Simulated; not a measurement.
# Ni2N: one candidate structure, part 2 of 2

Where does Ni2N go from the start given, MoSi2 (C11b) type (I4/mmm, No. 139)?

DFT PBE, scalar-relativistic, plane waves, PAW. The steps go on from the part before.

## (4) The relaxation

input.yaml

```yaml
crystal:
  lattice:
    - [-1.2600958945, 1.2600958945, 4.3046662222]
    - [1.2600958945, -1.2600958945, 4.3046662222]
    - [1.2600958945, 1.2600958945, -4.3046662222]
  atoms:
    - { symbol: Ni, position: [0.6388550318, 0.6388550318, 0.0] }
    - { symbol: Ni, position: [0.3611449682, 0.3611449682, 0.0] }
    - { symbol: "N", position: [0.0, 0.0, 0.0] }
basis:
  ecutwfc: 420
kpoints:
  mp_grid: { grid: [26, 26, 26] }
hamiltonian:
  xc: pbe
scf:
  occupations: { method: gaussian, width: 0.1 }
output:
  forces: true
  stress: true
  eigenvalues: true
relax:
  adjacent_minimum: "off"
  f_tol: 0.01
  max_steps: 80
  cell: { stress_tol: 0.05 }
```

Started as:

```console
> dft run input.yaml --threads 1 --pin off --max-ram 2560MiB --backend cpu --events-out ev --progress --plain --runs-dir out
```

The log of the run:

```text
Warning: RAYON_NUM_THREADS=1 ignored (pool sized by the plan → 1); use --threads N
basis.fft_grid_basis auto: the FFT boxes are laid along the combinations [[1, 0, 1], [0, 1, 1], [0, 0, 1]] of the cell's own vectors, 2.520, 2.520 and 4.659 Å long. The dense box has 18×18×32 points. Along the cell's own vectors, as sized, it would have 32×32×32, 3.16 times as many. Of the 16 symmetry operations that the crystal satisfies within crystal.symmetry.tolerance (time reversal apart; of a slab, those that keep its plane) the dense box along the cell's own vectors carries 16, and the one as laid loses 12 of those. basis.fft_grid_basis: typed keeps the cell's own vectors: state it where this run's energies or levels are differenced outside the engine with another run's, or held beside a run that keeps those vectors.
Engine: dft, x86_64-unknown-linux-gnu
Pseudopotentials: kind: paw
Pseudopotential: Ni, paw, valence charge 18, recommended cutoff 420 eV (normal), Ni.paw
Pseudopotential: N, paw, valence charge 5, recommended cutoff 420 eV (normal), N.paw
Functional definition: PBE
  parameter kappa = 0.804
  parameter beta = 0.06672455060314922
  exchange = pbe_x(kappa = kappa, mu = beta*pi^2/3)
  correlation = pbe_c(beta = beta)
Crystal: 3 atoms, lattice volume = 27.341 Å³
Basis set: ecut = 420 eV, 527 PW (Γ), FFT grids on a1+a3, a2+a3, a3, exchange–correlation on 36×36×64 points (8 copies of the dense FFT grid, shifted against one another)
Bands: 25, of which v1, the nominal top of the filled ones, is band 21 counted from 1 (20 counted from 0)
Symmetry: 16 space group operations
Space group: I4/mmm (ITA 139), of the structure as read, at distance tolerance 3.0e-5 Å
k-points: 1330 of 17576
Non-local potential: Ni, projectors of the file, l = 0: 3, l = 1: 2, l = 2: 3, l = 3: 1
Non-local potential: N, projectors of the file, l = 0: 2, l = 1: 2, l = 2: 1
PAW form: soft (Blöchl's): semilocal exchange-correlation on the pseudo side does not see the compensation charge
PAW one-centre angular grid: Ni, 590 points (default); XC on 64 Gauss nodes
PAW one-centre angular grid: N, 110 points (default); XC on 64 Gauss nodes
Initial density: superposition of atomic densities (neutral atoms: chi_scale 0, normalization atom), corrected by the library's trained network
Initial wavefunctions: pseudopotential atomic-orbital guess
Functional: x = pbe(κ = 0.804, μ = 0.2195149727645171), c = pbe(β = 0.06672455060314922)
SCF iter   1: F=—  HF=-12061.390253 eV  |F-HF|=—  |Δ(HF+E_count)|=         —  Δρ=1.19e-2  dr2=1.73e-2  ethr=1.77e-3  ⟨swp⟩=4.4  Hψ=114856  notcnv=0
preconditioner: auto → Kerker (q_TF=auto, 2.919 Å⁻¹)  [metal: Δε(μ)=0.000 eV  Ē_g=8.408 eV  σ=0.100 eV  W_gap=0.00  n_scr=10 (ndim 8)  ℏωp=35.5 eV  f_vac=0.000  D(μ)=2.71/eV (n_scr^D=32)]
SCF iter   2: F=—  HF=-12061.388621 eV  |F-HF|=—  |Δ(HF+E_count)|=   1.63e-3  Δρ=5.16e-3  dr2=3.82e-3  ethr=4.23e-5  ⟨swp⟩=1.6  Hψ=47941  notcnv=0
SCF iter   3: F=—  HF=-12061.388260 eV  |F-HF|=—  |Δ(HF+E_count)|=   3.60e-4  Δρ=1.20e-3  dr2=3.27e-4  ethr=9.31e-6  ⟨swp⟩=1.4  Hψ=35750  notcnv=0
SCF iter   4: F=—  HF=-12061.388228 eV  |F-HF|=—  |Δ(HF+E_count)|=   3.21e-5  Δρ=4.07e-4  dr2=3.41e-5  ethr=7.98e-7  ⟨swp⟩=2.4  Hψ=53350  notcnv=0
SCF iter   5: F=—  HF=-12061.388243 eV  |F-HF|=—  |Δ(HF+E_count)|=   1.43e-5  Δρ=1.23e-4  dr2=5.79e-6  ethr=8.31e-8  ⟨swp⟩=2.6  Hψ=56326  notcnv=0
SCF iter   6: F=—  HF=-12061.388241 eV  |F-HF|=—  |Δ(HF+E_count)|=   1.09e-6  Δρ=3.32e-5  dr2=2.18e-7  ethr=1.41e-8  ⟨swp⟩=2.4  Hψ=47023  notcnv=0
SCF iter   7: F=-12061.388241 eV  HF=-12061.388241 eV  |F-HF|=1.32e-8  |Δ(HF+E_count)|=   8.02e-9  Δρ=7.73e-6  dr2=1.97e-8  ethr=2.44e-10  ⟨swp⟩=5.2  Hψ=133191  notcnv=0
SCF 1 converged in 7 iterations: F = -12061.388241 eV  dr2 = 1.97e-8
relax step   1: F+E_penalty+E_count = -12061.38824139 eV  Δ(F+E_penalty+E_count) = +0.000e0 eV  max|allowed force component| = 1.220e-2 eV/Å  Δτ_max = 0.0000 Å  P = -0.061 GPa  Ω = 27.341 Å³  (7 SCF iters, dr2 threshold 1.00e-7 eV, accepted)
Crystal: 3 atoms, lattice volume = 27.340 Å³
Initial density: handed on by an earlier stage of this run
Initial wavefunctions: those handed on with the density
iter 1 solved again at ethr=7.84e-9 eV; its pass at ethr=3.10e-3 eV (dr2=3.22e-6 eV) is discarded
SCF iter   1: F=—  HF=-12061.388229 eV  |F-HF|=—  |Δ(HF+E_count)|=         —  Δρ=7.71e-5  dr2=3.13e-6  ethr=7.84e-9  ⟨swp⟩=1.0  Hψ=119439  notcnv=0
preconditioner: auto → Kerker (q_TF=auto, 2.919 Å⁻¹)  [metal: Δε(μ)=0.001 eV  Ē_g=8.398 eV  σ=0.100 eV  W_gap=0.01  n_scr=10 (ndim 8)  ℏωp=35.5 eV  f_vac=0.000  D(μ)=2.78/eV (n_scr^D=32)]
SCF iter   2: F=—  HF=-12061.388248 eV  |F-HF|=—  |Δ(HF+E_count)|=   1.92e-5  Δρ=4.74e-5  dr2=1.42e-6  ethr=7.64e-9  ⟨swp⟩=1.0  Hψ=33250  notcnv=0
SCF iter   3: F=—  HF=-12061.388248 eV  |F-HF|=—  |Δ(HF+E_count)|=   2.92e-7  Δρ=1.09e-5  dr2=4.10e-8  ethr=3.47e-9  ⟨swp⟩=2.6  Hψ=46814  notcnv=0
iter 4 did not close the SCF: its close was put off for the readings that it lacked (scf_convergence_deferred on its scf_iter line)
SCF iter   4: F=-12061.388248 eV  HF=-12061.388248 eV  |F-HF|=5.95e-9  |Δ(HF+E_count)|=   1.06e-8  Δρ=5.91e-6  dr2=8.11e-9  ethr=1.00e-10  ⟨swp⟩=2.0  Hψ=46928  notcnv=0
iter 5 did not close the SCF: its close was put off for the readings that it lacked (scf_convergence_deferred on its scf_iter line)
SCF iter   5: F=-12061.388248 eV  HF=-12061.388248 eV  |F-HF|=7.64e-11  |Δ(HF+E_count)|=   1.91e-9  Δρ=1.27e-6  dr2=2.77e-10  ethr=1.98e-11  ⟨swp⟩=2.2  Hψ=50244  notcnv=0
SCF iter   6: F=-12061.388248 eV  HF=-12061.388248 eV  |F-HF|=7.28e-12  |Δ(HF+E_count)|=  1.46e-11  Δρ=4.53e-7  dr2=2.79e-11  ethr=1.00e-12  ⟨swp⟩=1.9  Hψ=105829  notcnv=0
SCF 2 converged in 6 iterations: F = -12061.388248 eV  dr2 = 2.79e-11
relax step   2: F+E_penalty+E_count = -12061.38824814 eV  Δ(F+E_penalty+E_count) = -6.746e-6 eV  max|allowed force component| = 7.791e-3 eV/Å  Δτ_max = 0.0002 Å  P = -0.041 GPa  Ω = 27.340 Å³  energy of the carried Pulay correction = +1.977e-6 eV  (6 SCF iters, dr2 threshold 1.47e-8 eV, accepted)
Crystal: 3 atoms, lattice volume = 27.337 Å³
iter 1 solved again at ethr=2.02e-8 eV; its pass at ethr=3.10e-3 eV (dr2=8.27e-6 eV) is discarded
SCF iter   1: F=—  HF=-12061.388239 eV  |F-HF|=—  |Δ(HF+E_count)|=         —  Δρ=1.30e-4  dr2=8.03e-6  ethr=2.02e-8  ⟨swp⟩=1.1  Hψ=119496  notcnv=0
preconditioner: auto → Kerker (q_TF=auto, 2.919 Å⁻¹)  [metal: Δε(μ)=0.002 eV  Ē_g=8.399 eV  σ=0.100 eV  W_gap=0.01  n_scr=10 (ndim 8)  ℏωp=35.5 eV  f_vac=0.000  D(μ)=2.78/eV (n_scr^D=32)]
SCF iter   2: F=—  HF=-12061.388258 eV  |F-HF|=—  |Δ(HF+E_count)|=   1.88e-5  Δρ=7.96e-5  dr2=3.59e-6  ethr=1.96e-8  ⟨swp⟩=1.0  Hψ=33250  notcnv=0
SCF iter   3: F=—  HF=-12061.388257 eV  |F-HF|=—  |Δ(HF+E_count)|=   5.15e-7  Δρ=1.95e-5  dr2=1.13e-7  ethr=8.76e-9  ⟨swp⟩=2.6  Hψ=47298  notcnv=0
SCF iter   4: F=—  HF=-12061.388257 eV  |F-HF|=—  |Δ(HF+E_count)|=   2.82e-8  Δρ=8.98e-6  dr2=2.09e-8  ethr=2.75e-10  ⟨swp⟩=2.1  Hψ=47260  notcnv=0
iter 5 did not close the SCF: its close was put off for the readings that it lacked (scf_convergence_deferred on its scf_iter line)
SCF iter   5: F=-12061.388257 eV  HF=-12061.388257 eV  |F-HF|=1.66e-10  |Δ(HF+E_count)|=   5.27e-9  Δρ=1.70e-6  dr2=6.05e-10  ethr=5.09e-11  ⟨swp⟩=2.2  Hψ=50759  notcnv=0
SCF iter   6: F=-12061.388257 eV  HF=-12061.388257 eV  |F-HF|=9.09e-12  |Δ(HF+E_count)|=  3.64e-11  Δρ=6.63e-7  dr2=5.27e-11  ethr=1.47e-12  ⟨swp⟩=2.1  Hψ=123546  notcnv=0
SCF 3 converged in 6 iterations: F = -12061.388257 eV  dr2 = 5.27e-11
relax step   3: F+E_penalty+E_count = -12061.38825706 eV  Δ(F+E_penalty+E_count) = -8.919e-6 eV  max|allowed force component| = 4.672e-4 eV/Å  Δτ_max = 0.0004 Å  P = +0.003 GPa  Ω = 27.337 Å³  energy of the carried Pulay correction = +7.367e-6 eV  (6 SCF iters, dr2 threshold 6.31e-9 eV, accepted)
Initial wavefunctions: pseudopotential atomic-orbital guess (no wavefunctions were taken with the density)
iter 1 solved again at ethr=6.06e-9 eV; its pass at ethr=3.10e-3 eV (dr2=2.48e-6 eV) is discarded
SCF iter   1: F=—  HF=-12061.388229 eV  |F-HF|=—  |Δ(HF+E_count)|=         —  Δρ=1.64e-6  dr2=3.93e-10  ethr=6.06e-9  ⟨swp⟩=3.9  Hψ=221624  notcnv=0
SCF iter   2: F=—  HF=-12061.388249 eV  |F-HF|=—  |Δ(HF+E_count)|=   1.96e-5  Δρ=8.36e-7  dr2=9.87e-11  ethr=1.00e-12  ⟨swp⟩=3.2  Hψ=83306  notcnv=0
iter 3 did not close the SCF: its close was put off for the readings that it lacked (scf_convergence_deferred on its scf_iter line)
SCF iter   3: F=-12061.388249 eV  HF=-12061.388249 eV  |F-HF|=3.64e-12  |Δ(HF+E_count)|=  2.91e-11  Δρ=3.88e-7  dr2=2.62e-11  ethr=1.00e-12  ⟨swp⟩=1.0  Hψ=33250  notcnv=0
iter 4 did not close the SCF: its close was put off for the readings that it lacked (scf_convergence_deferred on its scf_iter line)
SCF iter   4: F=-12061.388249 eV  HF=-12061.388249 eV  |F-HF|=1.82e-12  |Δ(HF+E_count)|=  5.46e-12  Δρ=8.83e-8  dr2=2.48e-12  ethr=1.00e-12  ⟨swp⟩=1.0  Hψ=33250  notcnv=0
iter 5 did not close the SCF: its close was put off for the readings that it lacked (scf_convergence_deferred on its scf_iter line)
SCF iter   5: F=-12061.388249 eV  HF=-12061.388249 eV  |F-HF|=1.82e-12  |Δ(HF+E_count)|=    0.00e0  Δρ=4.55e-8  dr2=6.14e-13  ethr=1.00e-12  ⟨swp⟩=1.0  Hψ=33250  notcnv=0
iter 6 did not close the SCF: its close was put off for the readings that it lacked (scf_convergence_deferred on its scf_iter line)
SCF iter   6: F=-12061.388249 eV  HF=-12061.388249 eV  |F-HF|=3.64e-12  |Δ(HF+E_count)|=  1.82e-12  Δρ=6.62e-9  dr2=1.20e-14  ethr=1.00e-12  ⟨swp⟩=1.0  Hψ=33250  notcnv=0
SCF iter   7: F=-12061.388249 eV  HF=-12061.388249 eV  |F-HF|=1.82e-12  |Δ(HF+E_count)|=  3.64e-12  Δρ=2.07e-9  dr2=4.91e-16  ethr=1.00e-12  ⟨swp⟩=3.0  Hψ=116766  notcnv=0
SCF 4 converged in 7 iterations: F = -12061.388249 eV  dr2 = 4.91e-16
relax step   4: F+E_penalty+E_count = -12061.38824875 eV  Δ(F+E_penalty+E_count) = +8.308e-6 eV  max|allowed force component| = 4.545e-4 eV/Å  Δτ_max = 0.0000 Å  P = +0.003 GPa  Ω = 27.337 Å³  stress off target by 3.84e-3 GPa  SCF on the basis re-selected at this cell (its energy is not comparable with the rows above)  (7 SCF iters)
basis re-selected at this cell: Δ(F+E_penalty+E_count) = +8.308e-6 eV, ΔP = -0.000 GPa vs the last step (what re-selecting the basis moved, of the pressure what is left beyond the Pulay correction that the steps carried, after the strain that the cell walked since its last selection, with what the two solves' SCF thresholds leave and, on support functions, any second-order correction that the steps lacked; it is no measure of the basis error at this ecutwfc). This SCF's stress stands 3.84e-3 GPa from its target on what of the cell is left free (relax.cell.stress_tol is 5.00e-2 GPa) and its largest allowed force component is 4.54e-4 eV/Å (relax.f_tol is 1.00e-2 eV/Å): within both
SCF converged after 7 iterations
Free energy (F): -12061.388249 eV
Harris-Foulkes:  -12061.388249 eV  (|F-HF|=1.82e-12)
Internal energy: -12061.374353 eV  (E = F + TS)
E sigma→0 (E₀):  -12061.381301 eV
Entropy (-TS):   -0.013896 eV (-4.632 meV/atom)
Fermi energy:    17.343894 eV
--- Per-component energies (eV) ---
  E_band       = -559.300619
  E_kinetic    = 689.966055
  E_local      = -7254.348237  (includes V_loc(G=0)·N_el)
  E_nonlocal   = 1325.448368
  E_hartree    = 3024.776968
  E_xc         = -228.044146
  E_vxc        = -293.007070  (∫ρ·V_xc dr)
  E_paw        = -3390.426543  (= ΣΔE_a)
  E_vpaw       = -1076.914561  (= ΣTr[D̂ρ^β])
  E_aug_tail   = 0.000889  (compensation charges beyond the density's cutoff)
  E_ewald      = -6228.747707
  E_smearing   = -0.013896  (= −TS)
  E_closure    = 0.000000  (closes the sum)
  Σ components = -12061.388249   (vs F -12061.388249, Δ=0.00e0)
--- Forces (eV/Å), atoms counted from 1 ---
  atom   1  Ni     0.00000000    -0.00000000    -0.00045448
  atom   2  Ni     0.00000000    -0.00000000     0.00045448
  atom   3  N      0.00000000     0.00000000     0.00000000
  max |Σ_I F_I| component: 5.90e-17 eV/Å
--- Stress (GPa, compression-positive) ---
        0.003835      -0.000000       0.000000
       -0.000000       0.003835       0.000000
       -0.000000      -0.000000       0.000578
  P = ⅓ Tr σ = 0.0027 GPa (0.027 kbar)
--- Band table (eV; the first three rows and the last of 1330) ---
  k-point 0: bands = ["-85.9492", "-85.9279", "-46.4586", "-46.2992", "-46.2850", "-46.2850", "-46.2720", "-46.2720", "0.1029", "10.2094", "12.5609", "14.0640", "14.3909", "14.4120", "14.4120", "14.8380", "15.9349", "15.9349", "16.3961", "16.6989", "17.0660", "18.6824", "18.6824", "26.2637", "28.0663"]
  k-point 1: bands = ["-85.9488", "-85.9277", "-46.4579", "-46.3006", "-46.2865", "-46.2848", "-46.2738", "-46.2733", "0.1480", "10.2622", "12.5435", "14.0795", "14.0845", "14.3434", "14.6864", "14.9716", "15.9048", "15.9201", "16.3907", "16.6747", "17.1013", "18.5551", "18.6771", "26.4388", "28.0200"]
  k-point 2: bands = ["-85.9477", "-85.9272", "-46.4558", "-46.3045", "-46.2906", "-46.2845", "-46.2790", "-46.2770", "0.2817", "10.4167", "12.4982", "13.7199", "14.1455", "14.2552", "14.9405", "15.2006", "15.8328", "15.8774", "16.4144", "16.5893", "17.2051", "18.2305", "18.6630", "26.9051", "27.8820"]
  k-point 1329: bands = ["-85.9392", "-85.9379", "-46.3941", "-46.3643", "-46.2936", "-46.2936", "-46.2635", "-46.2635", "0.2841", "8.5781", "13.6330", "13.7616", "14.1601", "14.1601", "14.7237", "15.5881", "16.4718", "16.6211", "16.7413", "16.7413", "18.0057", "18.0057", "18.2133", "23.0287", "30.8231"]
--- Relaxed structure (3 steps of the walk, 3 accepted, 1 SCFs on fresh bases) ---
  F+E_penalty+E_count = -12061.38824875 eV   max|allowed force component| = 4.545e-4 eV/Å   (the final SCF, on the basis selected at the relaxed cell)
  cell:  # Å, volume = 27.3371 Å³
    - [-1.2599930541460487, 1.2599930541460487, 4.304833722035623]
    - [1.2599930541460487, -1.2599930541460487, 4.304833722035623]
    - [1.2599930541460487, 1.2599930541460487, -4.304833722035623]
  atoms:
    - { symbol: Ni, position: [0.6387816195995103, 0.6387816195995103, 6.284313816943224e-35] }
    - { symbol: Ni, position: [0.3612183804004898, 0.3612183804004898, 2.5367210729852195e-35] }
    - { symbol: N, position: [-1.0494446767382926e-20, -1.0494446767382947e-20, 2.099559219102507e-35] }
```

Run time: 95 s. Hardware: 1 thread of Intel Xeon 6975P-C (Granite Rapids), shared host; peak memory 1.1 GiB.

Step by step:

| step | E - E(step 1) (eV/cell) | largest force component (eV/Å) | pressure (GPa) | volume (Å³) |
| --- | --- | --- | --- | --- |
| 1 | 0.0000 | 0.0122 | -0.06 | 27.34 |
| 2 | 0.0000 | 0.0078 | -0.04 | 27.34 |
| 3 | 0.0000 | 0.0005 | 0.00 | 27.34 |
| 4 | 0.0000 | 0.0005 | 0.00 | 27.34 |

Step 1 is the start. Step 4 repeats the geometry before it on a plane-wave basis chosen anew for that cell, so its energy need not be comparable with the rows above.

Lengths and angles in the start's conventional setting:

|  | before | after | change |
| --- | --- | --- | --- |
| a (Å) | 2.520 | 2.520 | 0.0 % |
| b (Å) | 2.520 | 2.520 | 0.0 % |
| c (Å) | 8.609 | 8.610 | 0.0 % |
| volume (Å³/atom) | 9.11 | 9.11 | 0.0 % |
| shortest distance (Å) | 2.146 | 2.145 | 0.0 % |
| space group (0.01 Å) | I4/mmm | I4/mmm | same |

Forces and stress were held to the start's 16 operations: a distortion of lower symmetry was not tested.

## (5) The same system, input altered

input.yaml

```yaml
crystal:
  lattice:
    - [-1.2599930541, 1.2599930541, 4.304833722]
    - [1.2599930541, -1.2599930541, 4.304833722]
    - [1.2599930541, 1.2599930541, -4.304833722]
  atoms:
    - { symbol: Ni, position: [0.6387816196, 0.6387816196, 0.0] }
    - { symbol: Ni, position: [0.3612183804, 0.3612183804, 0.0] }
    - { symbol: "N", position: [0.0, 0.0, 0.0] }
basis:
  ecutwfc: 420
kpoints:
  mp_grid: { grid: [26, 26, 26] }
hamiltonian:
  xc: pbe
scf:
  occupations: { method: gaussian, width: 5.0 }
  max_iter: 60
output:
  forces: true
  eigenvalues: true
  stress: true
```

Started as:

```console
> dft run input.yaml --threads 1 --pin off --max-ram 2560MiB --backend cpu --events-out ev --progress --plain --runs-dir out
```

The log of the run, cut to the lines that bear on the results:

```text
Warning: RAYON_NUM_THREADS=1 ignored (pool sized by the plan → 1); use --threads N
[...]
band count auto-derived: 37 (N_el = 41.0; filled up to band 21; 25 by the electrons, moments and atoms)
[...]
[... 4 set-up lines as earlier in the session ...]
[...]
Fermi energy:    18.934886 eV
[...]
--- Forces (eV/Å), atoms counted from 1 ---
  atom   1  Ni     0.00000000     0.00000000     1.36813834
  atom   2  Ni     0.00000000     0.00000000    -1.36813834
  atom   3  N      0.00000000     0.00000000    -0.00000000
[...]
--- Stress (GPa, compression-positive) ---
       57.610320       0.000000       0.000000
        0.000000      57.610320       0.000000
        0.000000      -0.000000      56.819424
  P = ⅓ Tr σ = 57.3467 GPa (573.467 kbar)
--- Band table (eV; the first three rows and the last of 1330) ---
[...]
```

Wall time 32 s (1 thread of Intel Xeon 6975P-C (Granite Rapids), shared host); peak memory 1.2 GiB.

## (6) A look at that input

The run converged and reported no error. It gives a pressure of 57 GPa, far from the sound run.

In the input, scf.occupations.width is 5.0. Occupations are smeared over electronvolts, wider than many features of the bands.

To undo it: set scf.occupations.width to 0.1.

| run | ending | energy change | pressure (GPa) | gap (eV) | force (eV/Å) | cycles | time |
| --- | --- | --- | --- | --- | --- | --- | --- |
| step 4 | converged | 0 | 0.0 | 0.00 | 0.00 | - | 95 s |
| altered | converged | -819.5 meV/atom (σ→0) | 57.3 | 0.00 | 1.37 | 8 | 32 s |

Changing the smearing moves the energy by -819.5 meV/atom (σ→0 values), and the pressure goes from 0.0 to 57.3 GPa and the largest force goes from 0.00 to 1.37 eV/Å.

## (7) Results

The summary covers parts 1 to 2. Changes of volume or cell count from the first structure of part 1.

Formation energies count from the elements, computed with the same settings in runs not shown here.

```
                          quantity                                                                      value
               cell (conventional)  a = 2.520 Å, b = 2.520 Å, c = 8.610 Å, α = 90.00°, β = 90.00°, γ = 90.00°
                       space group                                                           I4/mmm (No. 139)
                            volume                                                               9.11 Å³/atom
                   gap on the mesh                                                               none (metal)
formation energy from the elements                                                             +0.691 eV/atom
```

The space group stayed I4/mmm, and from the first guess the volume went from 8.52 to 9.11 Å³/atom. The formation energy of +0.69 eV/atom is positive, so the elements lie lower than this structure; another structure of the compound can lie lower. A spin-polarised run here lost its starting moments, which speaks against magnetism, though one start doesn't rule it out.
